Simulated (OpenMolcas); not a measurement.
# Pd⁵⁺ among point charges: CASSCF and CASPT2 levels and susceptibility, part 2 of 2

How does a field of 4 point charges split the states of Pd⁵⁺, and what χT follows?

OpenMolcas 26.06; ANO-RCC-VTZP, DKH2, active space 5 electrons in 5 orbitals (4d), orbitals: per spin and parity. Surroundings: 4 point charges of -1.5 e arranged as a square (D4h), 1.72 Å from the ion.

## (7) CASPT2: IPEA 0.25, imaginary shift 0.1 (closed shells correlated: 4s 4p)

Input file a.inp:

```
>>> COPY JOB001 $Project.JobIph
&CASPT2
Multistate=1 1
Frozen=8 6
IPEA=0.25
Imaginary=0.1
MaxIter=60
WThr=0.0 0.3 0.05
PrWF=0.5
NoMix
>>> COPY JOB002 $Project.JobIph
&CASPT2
Multistate=24 1 2 3 4 5 6 7 8 9 10 11 12 13 14 15 16 17 18 19 20 21 22
23 24
NoMult
Frozen=8 6
IPEA=0.25
Imaginary=0.1
MaxIter=60
WThr=0.0 0.3 0.05
PrWF=0.5
NoMix
>>> COPY JOB003 $Project.JobIph
&CASPT2
Multistate=75 1 2 3 4 5 6 7 8 9 10 11 12 13 14 15 16 17 18 19 20 21 22
23 24 25 26 27 28 29 30 31 32 33 34 35 36 37 38 39 40 41 42 43 44 45 46
47 48 49 50 51 52 53 54 55 56 57 58 59 60 61 62 63 64 65 66 67 68 69 70
71 72 73 74 75
NoMult
Frozen=8 6
IPEA=0.25
Imaginary=0.1
MaxIter=60
WThr=0.0 0.3 0.05
PrWF=0.5
NoMix
```

What it wrote:

```text
Orbital specifications:
      -----------------------

      Symmetry species                           1   2
                                                ag  au
      Frozen orbitals                            8   6
      Inactive orbitals                          1   3
      Active orbitals                            5   0
      Secondary orbitals                        22  23
      Deleted orbitals                           0   0
      Number of basis functions                 36  32
Type of calculation                        SS-CASPT2
      Fock operator                              state-specific
      IPEA shift                                 0.25
      Real shift                                 0.00
      Imaginary shift                            0.10
      The input orbitals will be transformed to quasi-canonical
Reference energy:       -5045.1856946710
      E2 (Non-variational):      -0.3567374201
      Shift correction:          -0.0000826928
      E2 (Variational):          -0.3568201129
      Total energy:           -5045.5425147839
      Residual norm:              0.0000001527
      Reference weight:           0.95145
      Contributions to the CASPT2 correlation energy
      Active & Virtual Only:         -0.0660493838
      One Inactive Excited:          -0.1881368435
      Two Inactive Excited:          -0.1025511928
::    CASPT2 Root  1     Total energy:  -5045.54251478
Orbital specifications:
      -----------------------

      Symmetry species                           1   2
                                                ag  au
      Frozen orbitals                            8   6
      Inactive orbitals                          1   3
      Active orbitals                            5   0
      Secondary orbitals                        22  23
      Deleted orbitals                           0   0
      Number of basis functions                 36  32
Type of calculation                        SS-CASPT2
      Fock operator                              state-specific
      IPEA shift                                 0.25
      Real shift                                 0.00
      Imaginary shift                            0.10
      The input orbitals will be transformed to quasi-canonical
Reference energy:       -5045.0785262011
      E2 (Non-variational):      -0.3708619437
      Shift correction:          -0.0000878144
      E2 (Variational):          -0.3709497581
      Total energy:           -5045.4494759592
      Residual norm:              0.0000000586
      Reference weight:           0.94945
      Contributions to the CASPT2 correlation energy
      Active & Virtual Only:         -0.0768208587
      One Inactive Excited:          -0.1880182999
      Two Inactive Excited:          -0.1060227851
Reference energy:       -5045.0785262011
      E2 (Non-variational):      -0.3708619590
      Shift correction:          -0.0000878145
      E2 (Variational):          -0.3709497734
      Total energy:           -5045.4494759745
      Residual norm:              0.0000000586
      Reference weight:           0.94945
      Contributions to the CASPT2 correlation energy
      Active & Virtual Only:         -0.0768208764
      One Inactive Excited:          -0.1880183036
      Two Inactive Excited:          -0.1060227790
::    CASPT2 Root  1     Total energy:  -5045.44947596
::    CASPT2 Root  2     Total energy:  -5045.44947597
::    CASPT2 Root  3     Total energy:  -5045.45021531
::    CASPT2 Root  4     Total energy:  -5045.42395470
::    CASPT2 Root  5     Total energy:  -5045.42674965
::    CASPT2 Root  6     Total energy:  -5045.42246122
::    CASPT2 Root  7     Total energy:  -5045.42246123
::    CASPT2 Root  8     Total energy:  -5045.40894112
::    CASPT2 Root  9     Total energy:  -5045.40812424
::    CASPT2 Root 10     Total energy:  -5045.40748226
::    CASPT2 Root 11     Total energy:  -5045.40748226
::    CASPT2 Root 12     Total energy:  -5045.39695470
::    CASPT2 Root 13     Total energy:  -5045.39561172
::    CASPT2 Root 14     Total energy:  -5045.38375680
::    CASPT2 Root 15     Total energy:  -5045.36517859
::    CASPT2 Root 16     Total energy:  -5045.36273713
::    CASPT2 Root 17     Total energy:  -5045.36273712
::    CASPT2 Root 18     Total energy:  -5045.32133854
::    CASPT2 Root 19     Total energy:  -5045.30068014
::    CASPT2 Root 20     Total energy:  -5045.30068016
::    CASPT2 Root 21     Total energy:  -5045.28636676
::    CASPT2 Root 22     Total energy:  -5045.27085661
::    CASPT2 Root 23     Total energy:  -5045.27085660
::    CASPT2 Root 24     Total energy:  -5045.25499009
Orbital specifications:
      -----------------------

      Symmetry species                           1   2
                                                ag  au
      Frozen orbitals                            8   6
      Inactive orbitals                          1   3
      Active orbitals                            5   0
      Secondary orbitals                        22  23
      Deleted orbitals                           0   0
      Number of basis functions                 36  32
Type of calculation                        SS-CASPT2
      Fock operator                              state-specific
      IPEA shift                                 0.25
      Real shift                                 0.00
      Imaginary shift                            0.10
      The input orbitals will be transformed to quasi-canonical
Reference energy:       -5045.0077130384
      E2 (Non-variational):      -0.3719401091
      Shift correction:          -0.0000864073
      E2 (Variational):          -0.3720265164
      Total energy:           -5045.3797395548
      Residual norm:              0.0000007628
      Reference weight:           0.94955
      Contributions to the CASPT2 correlation energy
      Active & Virtual Only:         -0.0740912531
      One Inactive Excited:          -0.1963105207
      Two Inactive Excited:          -0.1015383354
Reference energy:       -5045.0059672071
      E2 (Non-variational):      -0.3749844764
      Shift correction:          -0.0000895843
      E2 (Variational):          -0.3750740607
      Total energy:           -5045.3810412678
      Residual norm:              0.0000000332
      Reference weight:           0.94864
      Contributions to the CASPT2 correlation energy
      Active & Virtual Only:         -0.0747674509
      One Inactive Excited:          -0.1990709515
      Two Inactive Excited:          -0.1011460740
::    CASPT2 Root  1     Total energy:  -5045.37973955
::    CASPT2 Root  2     Total energy:  -5045.38104127
::    CASPT2 Root  3     Total energy:  -5045.38104127
::    CASPT2 Root  4     Total energy:  -5045.38186015
::    CASPT2 Root  5     Total energy:  -5045.37565305
::    CASPT2 Root  6     Total energy:  -5045.37348492
::    CASPT2 Root  7     Total energy:  -5045.37348492
::    CASPT2 Root  8     Total energy:  -5045.36939894
::    CASPT2 Root  9     Total energy:  -5045.37180858
::    CASPT2 Root 10     Total energy:  -5045.36410961
::    CASPT2 Root 11     Total energy:  -5045.36268712
::    CASPT2 Root 12     Total energy:  -5045.36268712
::    CASPT2 Root 13     Total energy:  -5045.36215735
::    CASPT2 Root 14     Total energy:  -5045.36215735
::    CASPT2 Root 15     Total energy:  -5045.35663541
::    CASPT2 Root 16     Total energy:  -5045.35670584
::    CASPT2 Root 17     Total energy:  -5045.35668696
::    CASPT2 Root 18     Total energy:  -5045.35519500
::    CASPT2 Root 19     Total energy:  -5045.35519500
::    CASPT2 Root 20     Total energy:  -5045.34890821
::    CASPT2 Root 21     Total energy:  -5045.35215314
::    CASPT2 Root 22     Total energy:  -5045.34084252
::    CASPT2 Root 23     Total energy:  -5045.34084252
::    CASPT2 Root 24     Total energy:  -5045.34142218
::    CASPT2 Root 25     Total energy:  -5045.33887529
::    CASPT2 Root 26     Total energy:  -5045.33656931
::    CASPT2 Root 27     Total energy:  -5045.33562707
::    CASPT2 Root 28     Total energy:  -5045.33271878
::    CASPT2 Root 29     Total energy:  -5045.33271879
::    CASPT2 Root 30     Total energy:  -5045.32926065
```

Time for this run: 12 s (1 thread, shared host).

SS-CASPT2: lowest energy less the reference's lowest, -0.3568 hartree; reference weights 0.940 to 0.951.

Spin-free states, with their symmetry labels:

| state | degeneracy | E (cm-1) | free-ion L (%) |
| --- | --- | --- | --- |
| 6A1 | 1 | 0 | S (100) |
| 4B1 | 1 | 20257 | G (53) |
| 4E | 2 | 20420 | G (55) |
| 4B2 | 1 | 25408 | G (74) |
| 4A2 | 1 | 26021 | G (70) |
| 4E | 2 | 26349 | G (52) |
| 4A1 | 1 | 29316 | G (100) |
| 4A1 | 1 | 29495 | G (100) |
| 4E | 2 | 29636 | G (71) |
| 4B1 | 1 | 31947 | D (59) |
| 4B2 | 1 | 32241 | D (73) |
| 4A1 | 1 | 34843 | D (100) |
| 2A1 | 1 | 35260 | I (60) |
| 2E | 2 | 35439 | I (60) |
| 2B2 | 1 | 35725 | I (58) |
| 2A2 | 1 | 36622 | I (55) |
| 2E | 2 | 37098 | I (57) |
| 2A1 | 1 | 37466 | I (50) |
| 2B1 | 1 | 37995 | I (62) |
| 4A2 | 1 | 38921 | P (71) |
| 2B2 | 1 | 39155 | I (42) |
| 4E | 2 | 39457 | P (54) |
| 2E | 2 | 39468 | I (40) |
| 2E | 2 | 39584 | I (37) |

With spin-orbit coupling:

```csv
E (cm-1),Degeneracy,Label,2S+1,g
0,2,E1/2,6,1.99 5.98 5.98
13,2,E3/2,6,0.41 0.41 5.95
36,2,E3/2,6,0.41 0.41 9.94
18820,2,E1/2,4,1.85 1.85 3.16
18840,2,E3/2,4,1.21 5.50 5.50
19470,2,E1/2,4,1.75 1.75 6.06
20720,2,E3/2,4,1.53 2.76 2.76
21200,2,E1/2,4,0.21 0.21 4.50
21640,2,E3/2,4,0.71 0.71 1.33
24870,2,E3/2,4,2.12 5.15 5.15
25180,2,E1/2,4,1.16 1.16 5.81
25580,2,E3/2,4,0.11 0.11 4.20
25600,2,E1/2,4,1.13 1.13 8.91
26220,2,E1/2,4,0.03 2.55 2.55
26660,2,E1/2,4,1.28 1.28 3.80
27030,2,E3/2,4,0.50 0.50 1.16
27700,2,E3/2,4,1.11 1.11 5.69
28750,2,E1/2,4,0.79 0.81 0.81
29120,2,E3/2,4,0.08 0.08 4.29
29140,2,E1/2,4,2.62 2.85 2.85
29310,2,E3/2,4,0.22 0.22 6.01
29350,2,E1/2,4,2.02 6.31 6.31
29580,2,E3/2,4,0.18 0.18 5.22
29650,2,E1/2,4,2.46 3.55 3.55
```

Powder χT (cm³ K/mol): 2.78 at 2 K, 3.35 at 5 K, 3.84 at 10 K, 4.15 at 20 K, 4.31 at 50 K, 4.34 at 100 K, 4.35 at 150 K, 4.35 at 200 K, 4.35 at 250 K, 4.35 at 300 K.

## (8) The methods side by side

A. CASSCF
B. SS-CASPT2, IPEA 0.25, imaginary shift 0.1 (closed shells correlated: 4s 4p)

| method | ground state | first gap with spin-orbit (cm-1) | χT at 300 K |
| --- | --- | --- | --- |
| A | 6A1 | 14.0 | 4.36 |
| B | 6A1 | 13.1 | 4.35 |

## (9) Summary of results

This closing draws on all 2 parts.

```
                 quantity                                                                        value
                   method  SS-CASPT2, IPEA 0.25, imaginary shift 0.1 (closed shells correlated: 4s 4p)
   spin-free ground state                                              6A1, 1-fold in its orbital part
             lowest level                                            2-fold E1/2, g = 1.99, 5.98, 5.98
               next level                                                                    13.1 cm⁻¹
              χT at 300 K                                                               4.35 cm³ K/mol
effective moment at 300 K                                                                      5.90 μB
```

Cost by method:

| method | time of its own steps | time with the reference |
| --- | --- | --- |
| A. CASSCF | 23 s | 23 s |
| B. SS-CASPT2, IPEA 0.25, imaginary shift 0.1, +4s 4p | 12 s | 35 s |

Times are of one thread on a shared host.

What this shows: The spin-free ground state (6A1) comes to 100 % from free-ion S terms and keeps the highest spin of the shell. χT at 300 K is 4.35, against 4.39 cm³ K/mol for the spin alone, as a half-filled shell (L = 0) has no orbital moment. An active space of the d shell alone favours high spin; real ions in strong fields can be low spin. The field of point charges can differ much from that of real complexes. With metal d orbitals alone active, the gaps between spin states are rough; where two lie within a few thousand cm-1, their order is open. This is an electrostatic model: the charges have no orbitals.

Of two timed runs behind this, the shorter took 12 s of wall time and the longer 23 s, on one thread (processor not recorded). Launch command: `OMP_NUM_THREADS=1 MOLCAS_MEM=1689 MOLCAS_PROJECT=a pymolcas a.inp > a.log`.
